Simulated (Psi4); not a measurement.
# CH2F3Si (SMILES [CH2][Si](F)(F)F): U-wB97X/def2-SVP, part 2 of 2

Psi4 1.11. Earlier steps stand in the parts before.

### Step 3. The distorted shape: energy and forces at U-wB97X/def2-SVP

ch2f3si.xyz reads:

```xyz
7
CH2F3Si
C     -0.785219     0.344281     0.457323
Si     0.349481    -0.318319    -0.789677
F     -0.084019     0.121081    -2.240377
F      0.401981    -1.895419    -0.787277
F      1.823481     0.183881    -0.542777
H     -1.824519     0.558781     0.236023
H     -0.380400     0.593100     1.784100
```

ch2f3si.py reads:

```python
import psi4

psi4.set_memory(2200000000)
psi4.set_num_threads(1)
psi4.core.set_output_file('output.dat', False)

with open('ch2f3si.xyz') as f:
    atoms = ''.join(f.readlines()[2:])
mol = psi4.geometry('0 2\n' + atoms + 'symmetry c1')

psi4.set_options({
    'reference': 'uks',
    'puream': True,
    'e_convergence': 1e-09,
    'd_convergence': 1e-08,
    'scf_type': 'pk',
    'dft_radial_points': 99,
    'dft_spherical_points': 590,
    'maxiter': 100,
})

E, wfn = psi4.gradient('wb97x/def2-SVP', return_wfn=True)
print('gradient / Eh bohr^-1')
print(E.np.round(6))
print(f'energy = {wfn.energy():.10f} Eh')
for k, v in sorted(psi4.core.scalar_variables().items()):
    print(f'{k:45s} {v:18.10f}')
```

Run with:

```sh
python ch2f3si.py
```

output.dat:

```text
gradient() will perform analytic gradient computation.

   => Loading Basis Set <=

    Name: DEF2-SVP
    Role: ORBITAL
    Keyword: BASIS

         ---------------------------------------------------------
                                   SCF
                              UKS Reference
                        1 Threads,   2098 MiB Core
         ---------------------------------------------------------

  ==> Geometry <==

    Molecular point group: c1
    Full point group: C1

    Geometry (in Angstrom), charge = 0, multiplicity = 2:

       Center              X                  Y                   Z               Mass
    ------------   -----------------  -----------------  -----------------  -----------------
         C           -1.177354259291     0.686034921446     1.289763240835    12.000000000000
         SI          -0.042654259291     0.023434921446     0.042763240835    27.976926534650
         F           -0.476154259291     0.462834921446    -1.407936759165    18.998403162730
         F            0.009845740709    -1.553665078554     0.045163240835    18.998403162730
         F            1.431345740709     0.525634921446     0.289663240835    18.998403162730
         H           -2.216654259291     0.900534921446     1.068463240835     1.007825032230
         H           -0.772535259291     0.934853921446     2.616540240835     1.007825032230

  Running in c1 symmetry.

  Rotational constants: A =      0.13534  B =      0.12849  C =      0.12489 [cm^-1]
  Rotational constants: A =   4057.32007  B =   3852.12522  C =   3744.12707 [MHz]
  Nuclear repulsion =  251.663441561091958

  Charge       = 0
  Multiplicity = 2
  Electrons    = 49
  Nalpha       = 25
  Nbeta        = 24

  ==> Algorithm <==

  SCF Algorithm Type is PK.
  DIIS enabled.
  MOM disabled.
  Fractional occupation disabled.
  Guess Type is SAD.
  Energy threshold   = 1.00e-09
  Density threshold  = 1.00e-08
  Integral threshold = 1.00e-12

  ==> Primary Basis <==

  Basis Set: DEF2-SVP
    Blend: DEF2-SVP
    Number of shells: 38
    Number of basis functions: 84
    Number of Cartesian functions: 89
    Spherical Harmonics?: true
    Max angular momentum: 2

  ==> DFT Potential <==

   => LibXC <=

    Version 7.1.2

   => Composite Functional: WB97X <=

    wB97X Hyb-GGA Exchange-Correlation Functional

    Deriv               =              1
    GGA                 =           TRUE
    Meta                =          FALSE

    Exchange Hybrid     =           TRUE
    MP2 Hybrid          =          FALSE

   => Exchange-Correlation Functionals <=

    1.0000   wB97X range-separated functional

   => Exact (HF) Exchange <=

    0.8423            HF,LR [omega = 0.3000]
    0.1577               HF

   => LibXC Density Thresholds  <==

    XC_HYB_GGA_XC_WB97X:  1.00E-14

   => Molecular Quadrature <=

    Radial Scheme          =       TREUTLER
    Pruning Scheme         =           NONE
    Nuclear Scheme         =       TREUTLER

    Blocking Scheme        =         OCTREE
    BS radius alpha        =              1
    Pruning alpha          =              1
    Radial Points          =             99
    Spherical Points       =            590
    Total Points           =         390956
    Total Blocks           =           2873
    Max Points             =            256
    Max Functions          =             82
    Weights Tolerance      =       1.00E-15

  ==> Integral Setup <==

  Using in-core PK algorithm.
   Calculation information:
      Number of atoms:                   7
      Number of AO shells:              38
      Number of primitives:             76
      Number of atomic orbitals:        89
      Number of basis functions:        84

      Integral cutoff                 1.00e-12
      Number of threads:                 1

  Performing in-core PK
  Using 19122705 doubles for integral storage.
  We computed 241564 shell quartets total.
  Whereas there are 274911 unique shell quartets.

  Computing range-separated integrals for PK
  We computed 241564 wK shell quartets total.
  Whereas there are 274911 wK unique shell quartets.

  ==> DiskJK: Disk-Based J/K Matrices <==

    J tasked:                  Yes
    K tasked:                  Yes
    wK tasked:                 Yes
    Omega:               3.000E-01
    Memory [MiB]:              889
    Schwarz Cutoff:          1E-12

  Cached 100.0% of DFT collocation blocks in 0.668 [GiB].

  Minimum eigenvalue in the overlap matrix is 1.3758850177E-02.
  Reciprocal condition number of the overlap matrix is 3.2295582483E-03.
    Using symmetric orthogonalization.

  ==> Pre-Iterations <==

  SCF Guess: Superposition of Atomic Densities via on-the-fly atomic UHF (no occupation information).

   -------------------------
    Irrep   Nso     Nmo
   -------------------------
     A         84      84
   -------------------------
    Total      84      84
   -------------------------

  ==> Iterations <==

                        Total Energy        Delta E     RMS |[F,P]|

   @UKS iter SAD:  -627.01820679174375   -6.27018e+02   0.00000e+00
   @UKS iter   1:  -627.85361562526896   -8.35409e-01   7.01771e-03 ADIIS/DIIS
   @UKS iter   2:  -627.89036329405576   -3.67477e-02   6.66079e-03 ADIIS/DIIS
   @UKS iter   3:  -627.98630000339131   -9.59367e-02   5.21178e-04 ADIIS/DIIS
   @UKS iter   4:  -627.98729256883803   -9.92565e-04   1.88900e-04 ADIIS/DIIS
   @UKS iter   5:  -627.98750232028738   -2.09751e-04   4.28985e-05 DIIS
   @UKS iter   6:  -627.98752729524790   -2.49750e-05   2.09030e-05 DIIS
   @UKS iter   7:  -627.98753618470585   -8.88946e-06   8.80738e-06 DIIS
   @UKS iter   8:  -627.98753706499963   -8.80294e-07   5.12574e-06 DIIS
   @UKS iter   9:  -627.98753734494051   -2.79941e-07   1.37593e-06 DIIS
   @UKS iter  10:  -627.98753737282357   -2.78831e-08   4.25770e-07 DIIS
   @UKS iter  11:  -627.98753737548304   -2.65948e-09   9.73647e-08 DIIS
   @UKS iter  12:  -627.98753737560764   -1.24601e-10   1.94870e-08 DIIS
   @UKS iter  13:  -627.98753737561003   -2.38742e-12   1.40596e-08 DIIS
   @UKS iter  14:  -627.98753737561105   -1.02318e-12   3.54273e-09 DIIS
  Energy and wave function converged.

  ==> Post-Iterations <==

   Electrons on quadrature grid:
      Nalpha   =   24.9999991569 ; deviation = -8.431e-07
      Nbeta    =   23.9999991574 ; deviation = -8.426e-07
      Ntotal   =   48.9999983143 ; deviation = -1.686e-06

   @Spin Contamination Metric:   5.894718706E-03
   @S^2 Expected:                7.500000000E-01
   @S^2 Observed:                7.558947187E-01
   @S   Expected:                5.000000000E-01
   @S   Observed:                5.000000000E-01

    Orbital Energies [Eh]
    ---------------------

    Alpha Occupied:

       1A    -66.236253     2A    -24.755741     3A    -24.753276
       4A    -24.753043     5A    -10.338072     6A     -5.492991
       7A     -3.854704     8A     -3.854428     9A     -3.850560
      10A     -1.332493    11A     -1.301728    12A     -1.299638
      13A     -0.831860    14A     -0.692197    15A     -0.628196
      16A     -0.626694    17A     -0.607574    18A     -0.573415
      19A     -0.572240    20A     -0.553551    21A     -0.546927
      22A     -0.528084    23A     -0.523655    24A     -0.488392
      25A     -0.385757

    Alpha Virtual:

      26A      0.082052    27A      0.148458    28A      0.187751
      29A      0.217326    30A      0.222143    31A      0.283030
      32A      0.330242    33A      0.494156    34A      0.503604
      35A      0.510049    36A      0.539611    37A      0.551396
      38A      0.606109    39A      0.626136    40A      0.645196
      41A      0.683001    42A      0.756593    43A      0.832186
      44A      0.925049    45A      0.956286    46A      0.965897
      47A      1.266374    48A      1.276959    49A      1.302637
      50A      1.311855    51A      1.319063    52A      1.342518
      53A      1.345885    54A      1.459617    55A      1.461455
      56A      1.506893    57A      1.546333    58A      1.571302
      59A      1.687294    60A      1.787945    61A      1.793791
      62A      1.900273    63A      1.941134    64A      1.974782
      65A      1.989687    66A      2.207885    67A      2.314548
      68A      2.551427    69A      2.926336    70A      3.103319
      71A      3.140772    72A      3.142104    73A      3.149901
      74A      3.151096    75A      3.151366    76A      3.158756
      77A      3.192933    78A      3.200727    79A      3.329990
      80A      3.415101    81A      3.426239    82A      3.548915
      83A      3.716419    84A      3.723121

    Beta Occupied:

       1A    -66.236324     2A    -24.755594     3A    -24.753114
       4A    -24.752596     5A    -10.329474     6A     -5.493120
       7A     -3.854789     8A     -3.854380     9A     -3.850831
      10A     -1.331828    11A     -1.301271    12A     -1.298710
      13A     -0.787560    14A     -0.687683    15A     -0.627621
      16A     -0.624294    17A     -0.603199    18A     -0.572114
      19A     -0.570992    20A     -0.551084    21A     -0.543862
      22A     -0.527192    23A     -0.512833    24A     -0.476416

    Beta Virtual:

      25A     -0.036425    26A      0.093201    27A      0.151797
      28A      0.191259    29A      0.224800    30A      0.239698
      31A      0.283452    32A      0.334755    33A      0.494523
      34A      0.504546    35A      0.509696    36A      0.537891
      37A      0.551141    38A      0.632663    39A      0.652500
      40A      0.655374    41A      0.682581    42A      0.769839
      43A      0.832474    44A      0.928521    45A      0.961749
      46A      0.973858    47A      1.271694    48A      1.277958
      49A      1.307421    50A      1.316569    51A      1.338412
      52A      1.342884    53A      1.346277    54A      1.460335
      55A      1.462132    56A      1.519336    57A      1.546938
      58A      1.583284    59A      1.688183    60A      1.788027
      61A      1.793059    62A      1.906879    63A      1.942384
      64A      2.031314    65A      2.034827    66A      2.259025
      67A      2.344854    68A      2.570319    69A      2.940769
      70A      3.103680    71A      3.141259    72A      3.142609
      73A      3.150486    74A      3.151713    75A      3.151961
      76A      3.159461    77A      3.194243    78A      3.201625
      79A      3.330521    80A      3.416245    81A      3.427188
      82A      3.549551    83A      3.717245    84A      3.723533

    Final Occupation by Irrep:
              A
    DOCC [    24 ]
    SOCC [     1 ]
    NA   [    25 ]
    NB   [    24 ]

  @UKS Final Energy:  -627.98753737561105

   => Energetics <=

    Nuclear Repulsion Energy =            251.6634415610919575
    One-Electron Energy =               -1372.0817500579737498
    Two-Electron Energy =                 535.3399363438705905
    DFT Exchange-Correlation Energy =     -42.9091652225998743
    Empirical Dispersion Energy =           0.0000000000000000
    VV10 Nonlocal Energy =                  0.0000000000000000
    Total Energy =                       -627.9875373756110548

  UHF NO Occupations:
  HONO-2 :   23  A 1.9993331
  HONO-1 :   24  A 1.9980384
  HONO-0 :   25  A 1.0000000
  LUNO+0 :   26  A 0.0019616
  LUNO+1 :   27  A 0.0006669
  LUNO+2 :   28  A 0.0002676
  LUNO+3 :   29  A 0.0000471

Computation Completed

Properties will be evaluated at   0.000000,   0.000000,   0.000000 [a0]

Properties computed using the SCF density matrix

 Multipole Moments:

 ------------------------------------------------------------------------------------
     Multipole            Electronic (a.u.)      Nuclear  (a.u.)        Total (a.u.)
 ------------------------------------------------------------------------------------

 L = 1.  Multiply by 2.5417464519 to convert [e a0] to [Debye]
 Dipole X            :          3.1246446           -3.7135758           -0.5889312
 Dipole Y            :         -1.9223336            2.2543113            0.3319777
 Dipole Z            :         -3.8338649            4.4678337            0.6339688
 Magnitude           :                                                    0.9268040

 ------------------------------------------------------------------------------------

	total time  =         14 seconds =       0.23 minutes

         ------------------------------------------------------------
                                   SCF GRAD
         ------------------------------------------------------------

  ==> Geometry <==

    Molecular point group: c1
    Full point group: C1

    Geometry (in Angstrom), charge = 0, multiplicity = 2:

       Center              X                  Y                   Z               Mass
    ------------   -----------------  -----------------  -----------------  -----------------
         C           -1.177354259291     0.686034921446     1.289763240835    12.000000000000
         SI          -0.042654259291     0.023434921446     0.042763240835    27.976926534650
         F           -0.476154259291     0.462834921446    -1.407936759165    18.998403162730
         F            0.009845740709    -1.553665078554     0.045163240835    18.998403162730
         F            1.431345740709     0.525634921446     0.289663240835    18.998403162730
         H           -2.216654259291     0.900534921446     1.068463240835     1.007825032230
         H           -0.772535259291     0.934853921446     2.616540240835     1.007825032230

  Nuclear repulsion =  251.663441561091958

  ==> Basis Set <==

  Basis Set: DEF2-SVP
    Blend: DEF2-SVP
    Number of shells: 38
    Number of basis functions: 84
    Number of Cartesian functions: 89
    Spherical Harmonics?: true
    Max angular momentum: 2

  ==> DirectJKGrad: Integral-Direct SCF Gradients <==

    Gradient:                    1
    J tasked:                  Yes
    K tasked:                  Yes
    wK tasked:                 Yes
    Omega:               3.000E-01
    Integrals threads:           1
    Schwarz Cutoff:          1E-12

  ==> DFT Potential <==

   => LibXC <=

    Version 7.1.2

   => Composite Functional: WB97X <=

    wB97X Hyb-GGA Exchange-Correlation Functional

    Deriv               =              1
    GGA                 =           TRUE
    Meta                =          FALSE

    Exchange Hybrid     =           TRUE
    MP2 Hybrid          =          FALSE

   => Exchange-Correlation Functionals <=

    1.0000   wB97X range-separated functional

   => Exact (HF) Exchange <=

    0.8423            HF,LR [omega = 0.3000]
    0.1577               HF

   => LibXC Density Thresholds  <==

    XC_HYB_GGA_XC_WB97X:  1.00E-14

   => Molecular Quadrature <=

    Radial Scheme          =       TREUTLER
    Pruning Scheme         =           NONE
    Nuclear Scheme         =       TREUTLER

    Blocking Scheme        =         OCTREE
    BS radius alpha        =              1
    Pruning alpha          =              1
    Radial Points          =             99
    Spherical Points       =            590
    Total Points           =         390956
    Total Blocks           =           2873
    Max Points             =            256
    Max Functions          =             82
    Weights Tolerance      =       1.00E-15

  -Total Gradient:
     Atom            X                  Y                   Z
    ------   -----------------  -----------------  -----------------
       1       -0.031379226083    -0.015999952643    -0.089566588782
       2        0.008595328369    -0.006794351335    -0.016554521201
       3        0.006684921489    -0.006324693443     0.019722371688
       4       -0.000312054964     0.021749140669    -0.000007219568
       5       -0.020242206919    -0.006909092605    -0.003082737832
       6        0.008336530219    -0.002992517819    -0.002950630802
       7        0.028312577883     0.017423166713     0.092368374214

	total time  =          4 seconds =       0.07 minutes
```

On the terminal:

```text
gradient / Eh bohr^-1
[[-3.1379e-02 -1.6000e-02 -8.9567e-02]
 [ 8.5950e-03 -6.7940e-03 -1.6555e-02]
 [ 6.6850e-03 -6.3250e-03  1.9722e-02]
 [-3.1200e-04  2.1749e-02 -7.0000e-06]
 [-2.0242e-02 -6.9090e-03 -3.0830e-03]
 [ 8.3370e-03 -2.9930e-03 -2.9510e-03]
 [ 2.8313e-02  1.7423e-02  9.2368e-02]]
energy = -627.9875373756 Eh
CURRENT ENERGY                                   -627.9875373756
CURRENT REFERENCE ENERGY                         -627.9875373756
DD SOLVATION ENERGY                                 0.0000000000
DFT FUNCTIONAL TOTAL ENERGY                      -627.9875373756
DFT TOTAL ENERGY                                 -627.9875373756
DFT VV10 ENERGY                                     0.0000000000
DFT XC ENERGY                                     -42.9091652226
GRID ELECTRONS ALPHA                               24.9999991569
GRID ELECTRONS BETA                                23.9999991574
GRID ELECTRONS TOTAL                               48.9999983143
NUCLEAR REPULSION ENERGY                          251.6634415611
ONE-ELECTRON ENERGY                             -1372.0817500580
PCM POLARIZATION ENERGY                             0.0000000000
PE ENERGY                                           0.0000000000
SCF ITERATION ENERGY                             -627.9875373756
SCF ITERATIONS                                     14.0000000000
SCF TOTAL ENERGY                                 -627.9875373756
TWO-ELECTRON ENERGY                               535.3399363439
XC GRID RADIAL POINTS                              99.0000000000
XC GRID SPHERICAL POINTS                          590.0000000000
XC GRID TOTAL POINTS                           390956.0000000000
```

Wall time 19 s (1 thread of Intel Xeon 6975P-C (Granite Rapids), shared host); peak memory 1.1 GiB.

### Step 4. Summary of results

The summary covers parts 1 to 2.

At U-wB97X/def2-SVP:

| quantity | value |
| --- | --- |
| first shape: total energy | -628.02580 Eh |
| first shape: dipole moment | 2.39 D |
| first shape: HOMO energy (highest over α and β) | -10.48 eV |
| first shape: LUMO energy (lowest over α and β) | -1.04 eV |
| first shape: ⟨S²⟩ | 0.753 |
| distorted shape: total energy | -627.98754 Eh |
| distorted shape: dipole moment | 2.36 D |
| distorted shape: HOMO energy (highest over α and β) | -10.50 eV |
| distorted shape: LUMO energy (lowest over α and β) | -0.99 eV |
| distorted shape: ⟨S²⟩ | 0.756 |
| distorted shape: largest force on an atom | 5.048 eV/Å |
| energy change with the C1–H7 bond stretched from 1.084 to 1.409 Å | 1.041 eV |

**Reading.** With the C1–H7 bond stretched from 1.084 to 1.409 Å the energy rises by 1.04 eV (24 kcal/mol). The first shape isn't relaxed at this level, so the change isn't measured from a minimum.
